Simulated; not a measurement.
# LaSe (Pm-3m): magnetic orders compared

Method: DFT PBEsol, scalar-relativistic, plane waves, PAW.

## (1) The starting structure

It takes space group Pm-3m (No. 221, cubic). Conventional cell: a = 3.651 Å, b = 3.651 Å, c = 3.651 Å, α = 90.00°, β = 90.00°, γ = 90.00°. Around La (site symmetry m-3m) lie 8 Se at 3.16 Å. Around Se (site symmetry m-3m) lie 8 La at 3.16 Å.

As a file:

```xyz
2
Lattice="3.6514 0.0000 0.0000 0.0000 3.6514 0.0000 0.0000 0.0000 3.6514" Properties=species:S:1:pos:R:3 pbc="T T T"
La    0.0000    0.0000    0.0000
Se    1.8257    1.8257    1.8257
```

This cell comes from an earlier session at PBEsol: 24.342 Å³/atom at 0.00 GPa, on a 12×12×12 mesh.

## (2) Ferromagnetic, larger cell

Input file input.yaml:

```yaml
crystal:
  lattice:
    - [0.0, 3.6514090413, 3.6514090413]
    - [3.6514090413, 0.0, 3.6514090413]
    - [3.6514090413, 3.6514090413, 0.0]
  atoms:
    - { symbol: La, position: [0.0, 0.0, 0.0], spin: 1.0 }
    - { symbol: Se, position: [0.25, 0.25, 0.25] }
    - { symbol: La, position: [0.5, 0.5, 0.5], spin: 1.0 }
    - { symbol: Se, position: [0.75, 0.75, 0.75] }
basis:
  ecutwfc: 420
  ecutrho_ratio: 4
kpoints:
  mp_grid: { grid: [8, 8, 8] }
hamiltonian:
  xc: pbesol
scf:
  occupations: { method: gaussian, width: 0.05 }
  lower_state_search: "off"
output:
  forces: true
  stress: true
  eigenvalues: true
  populations: true
magnetization:
  spin_polarized: true
```

Launch:

```console
$ dft run input.yaml --threads 2 --pin off --max-ram 5120MiB --backend cpu --events-out ev --progress --plain --runs-dir out
```

What time and memory should one allow on 2 threads of Intel Xeon at 2.50GHz (Skylake/Cascade Lake), shared host?

About 20 s, with a peak of 0.52 GiB.
